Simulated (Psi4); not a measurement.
# AlBH2OF2 (SMILES O[B](F)[AlH][F]) at TPSS/6-31G(d) (spherical functions)

Aim: the vertical singlet–triplet gap of AlBH2OF2 at TPSS/6-31G* (spherical functions), from 2 runs. The job is set up through a Python script.

Program for the calculation: Psi4 1.11.

**1. The structure to begin with**

The species is AlBH2OF2 (7 atoms), meant as a singlet with charge 0. SMILES: `O[B](F)[AlH][F]`. The coordinates come from a PBE0-D4/def2-TZVP relaxation. This is one conformer, not always the lowest.

Bond lengths: O1–B2 1.351 Å, B2–F3 1.331 Å, B2–Al4 2.153 Å, Al4–F5 1.661 Å, O1–H6 0.961 Å, Al4–H7 1.580 Å. Angles: O1–B2–F3 115.5°, O1–B2–Al4 122.4°, F3–B2–Al4 122.1°, B2–Al4–F5 111.0°, B2–O1–H6 113.4°, B2–Al4–H7 132.2°, F5–Al4–H7 116.8°.

**2. The energy at TPSS/6-31G(d) (spherical functions)**

calc.py reads:

```python
import psi4

psi4.set_memory(2200000000)
psi4.set_num_threads(1)
psi4.set_output_file('output.dat', False)

mol = psi4.geometry("""
0 1
O      0.87362039    -0.31463940     3.34292551
B      0.96716183    -1.27669897     0.98095683
F      2.21249135    -3.44837223     0.74549696
Al    -0.77762230     0.56994140    -2.19605073
F     -2.17828730     3.23728982    -1.31865089
H     -0.03760555     1.25156561     3.44875018
H     -0.94410717    -0.14777658    -5.08959937
units bohr
symmetry c1
no_reorient
no_com
""")

psi4.set_options({
    'basis': '6-31G*',
    'puream': True,
    'e_convergence': 1e-09,
    'd_convergence': 1e-08,
    'scf_type': 'pk',
    'dft_radial_points': 99,
    'dft_spherical_points': 590,
})

result, w = psi4.energy('TPSS', molecule=mol, return_wfn=True)
psi4.oeprop(w, 'LOWDIN_CHARGES', 'QUADRUPOLE', 'DIPOLE')
print('E =', round(result, 9))
for k, v in sorted(psi4.core.scalar_variables().items()):
    print(f'{k:45s} {v:18.10f}')
```

Command:

```sh
python calc.py
```

output.dat:

```text
[...]
  Running in c1 symmetry.
[...]
  Nuclear repulsion =  190.104529944184577
[...]
  Multiplicity = 1
[...]
  Nalpha       = 23
  Nbeta        = 23
[...]
    Number of basis functions: 78
[...]
   @RKS iter   1:  -543.33732003571538   -5.05014e-01   1.00970e-02 DIIS/ADIIS
[...]
   @RKS iter  12:  -543.56568685611455   -6.82121e-13   3.73449e-09 DIIS
[...]
    Orbital Energies [Eh]
    ---------------------
    Doubly Occupied:
       1A    -55.636938     2A    -24.418753     3A    -24.386951
       4A    -18.932714     5A     -6.650933     6A     -3.995516
       7A     -2.570486     8A     -2.563601     9A     -2.559666
      10A     -1.120596    11A     -1.058557    12A     -0.975984
      13A     -0.534786    14A     -0.455918    15A     -0.415648
      16A     -0.393483    17A     -0.383081    18A     -0.355873
      19A     -0.342192    20A     -0.340770    21A     -0.317644
      22A     -0.312336    23A     -0.237325
[...]
  @RKS Final Energy:  -543.56568685611455
   => Energetics <=
    Nuclear Repulsion Energy =            190.1045299441845771
    One-Electron Energy =               -1133.0933216191383508
    Two-Electron Energy =                 452.6131499140450387
    DFT Exchange-Correlation Energy =     -53.1900450952058250
    Empirical Dispersion Energy =           0.0000000000000000
    VV10 Nonlocal Energy =                  0.0000000000000000
    Total Energy =                       -543.5656868561145529
[...]
 Multipole Moments:
 ------------------------------------------------------------------------------------
     Multipole            Electronic (a.u.)      Nuclear  (a.u.)        Total (a.u.)
 ------------------------------------------------------------------------------------
 L = 1.  Multiply by 2.5417464519 to convert [e a0] to [Debye]
 Dipole X            :         -1.1862496            1.0418061           -0.1444435
 Dipole Y            :          2.5367668           -2.2873245            0.2494423
 Dipole Z            :          3.7282523           -3.6997058            0.0285464
 Magnitude           :                                                    0.2896555
 L = 2.  Multiply by 1.3450342976 to convert [e a0^2] to [Debye ang]
 Quadrupole XX       :       -130.9090162          106.2969988          -24.6120174
 Quadrupole XY       :        149.8407992         -146.1731827            3.6676164
[...]
```

On the terminal:

```text
E = -543.565686856
CURRENT ENERGY                                   -543.5656868561
CURRENT REFERENCE ENERGY                         -543.5656868561
DD SOLVATION ENERGY                                 0.0000000000
DFT FUNCTIONAL TOTAL ENERGY                      -543.5656868561
DFT TOTAL ENERGY                                 -543.5656868561
DFT VV10 ENERGY                                     0.0000000000
DFT XC ENERGY                                     -53.1900450952
GRID ELECTRONS ALPHA                               22.9999983041
GRID ELECTRONS BETA                                22.9999983041
GRID ELECTRONS TOTAL                               45.9999966082
NUCLEAR REPULSION ENERGY                          190.1045299442
ONE-ELECTRON ENERGY                             -1133.0933216191
PCM POLARIZATION ENERGY                             0.0000000000
PE ENERGY                                           0.0000000000
SCF ITERATION ENERGY                             -543.5656868561
SCF ITERATIONS                                     12.0000000000
SCF TOTAL ENERGY                                 -543.5656868561
TWO-ELECTRON ENERGY                               452.6131499140
XC GRID RADIAL POINTS                              99.0000000000
XC GRID SPHERICAL POINTS                          590.0000000000
XC GRID TOTAL POINTS                           391529.0000000000
```

Run time: 26 s. Hardware: 1 thread of Intel Xeon 6975P-C (Granite Rapids), shared host; peak memory 1.2 GiB.

**3. The triplet, same level**

job.py reads:

```python
import psi4

psi4.set_memory('2200 MB')
psi4.set_num_threads(1)
psi4.set_output_file('run.log', False)

geom = psi4.geometry("""
0 3
O
B 1 1.350512
F 2 1.330589 1 115.49284
Al 2 2.152635 3 122.09777 1 -179.99289
F 4 1.660507 2 111.03628 3 -179.84343
H 1 0.960501 2 113.4307 3 -179.99672
H 4 1.580058 5 116.76961 6 179.90713
symmetry c1
no_reorient
no_com
""")

options = {'basis': '6-31G*', 'reference': 'uks', 'puream': True, 'e_convergence': 1e-09, 'd_convergence': 1e-08, 'scf_type': 'pk', 'dft_radial_points': 99, 'dft_spherical_points': 590, 'maxiter': 100}
psi4.set_options(options)

E, wfn = psi4.energy("TPSS", return_wfn=True)
print(f'total energy {E:.8f} hartree = {E * 27.211386:.5f} eV')
```

Command:

```sh
python job.py
```

run.log:

```text
[...]
  Running in c1 symmetry.
[...]
  Nuclear repulsion =  190.104527916309877
[...]
  Multiplicity = 3
[...]
  Nalpha       = 24
  Nbeta        = 22
[...]
    Number of basis functions: 78
[...]
   @UKS iter   1:  -543.22566590848817   -3.93360e-01   9.71362e-03 DIIS/ADIIS
[...]
   @UKS iter  15:  -543.43890437149230   -1.93268e-12   2.89308e-09 DIIS
[...]
   @S^2 Observed:                2.002529036E+00
[...]
    Orbital Energies [Eh]
    ---------------------
    Alpha Occupied:
       1A    -55.647282     2A    -24.456109     3A    -24.393245
       4A    -18.967573     5A     -6.702709     6A     -4.006252
       7A     -2.577189     8A     -2.576508     9A     -2.573138
      10A     -1.155834    11A     -1.064833    12A     -1.010002
      13A     -0.565291    14A     -0.497488    15A     -0.454028
      16A     -0.425252    17A     -0.402019    18A     -0.390942
      19A     -0.357036    20A     -0.346872    21A     -0.341834
      22A     -0.341233    23A     -0.292978    24A     -0.129985
    Alpha Virtual:
      25A     -0.028093    26A     -0.014280    27A     -0.012450
[...]
  @UKS Final Energy:  -543.43890437149230
   => Energetics <=
    Nuclear Repulsion Energy =            190.1045279163098769
    One-Electron Energy =               -1132.0803009123787888
    Two-Electron Energy =                 451.6530226467065745
    DFT Exchange-Correlation Energy =     -53.1161540221299759
    Empirical Dispersion Energy =           0.0000000000000000
    VV10 Nonlocal Energy =                  0.0000000000000000
    Total Energy =                       -543.4389043714922991
[...]
 Multipole Moments:
 ------------------------------------------------------------------------------------
     Multipole            Electronic (a.u.)      Nuclear  (a.u.)        Total (a.u.)
 ------------------------------------------------------------------------------------
 L = 1.  Multiply by 2.5417464519 to convert [e a0] to [Debye]
 Dipole X            :         -0.0042180            0.0053096            0.0010916
 Dipole Y            :         -1.1324243            1.0456465           -0.0867778
 Dipole Z            :          0.0702130           -0.3623810           -0.2921680
 Magnitude           :                                                    0.3047847
[...]
```

Standard output:

```text
total energy -543.43890437 hartree = -14787.72579 eV
```

Wall time 48 s (1 thread of Intel Xeon 6975P-C (Granite Rapids), shared host); peak memory 1.2 GiB.

**4. Results**

At TPSS/6-31G* (spherical functions):

```
                                        quantity          value
                           singlet: total energy  -543.56569 Eh
                          singlet: dipole moment         0.74 D
                            singlet: HOMO energy       -6.46 eV
                            singlet: LUMO energy       -2.42 eV
                          singlet: HOMO–LUMO gap        4.04 eV
                           triplet: total energy  -543.43890 Eh
                          triplet: dipole moment         0.77 D
     triplet: HOMO energy (highest over α and β)       -3.54 eV
                                   triplet: ⟨S²⟩          2.003
vertical energy of the triplet above the singlet       3.450 eV
```

In words: At this shape the triplet lies 3.45 eV (333 kJ/mol) above the singlet.
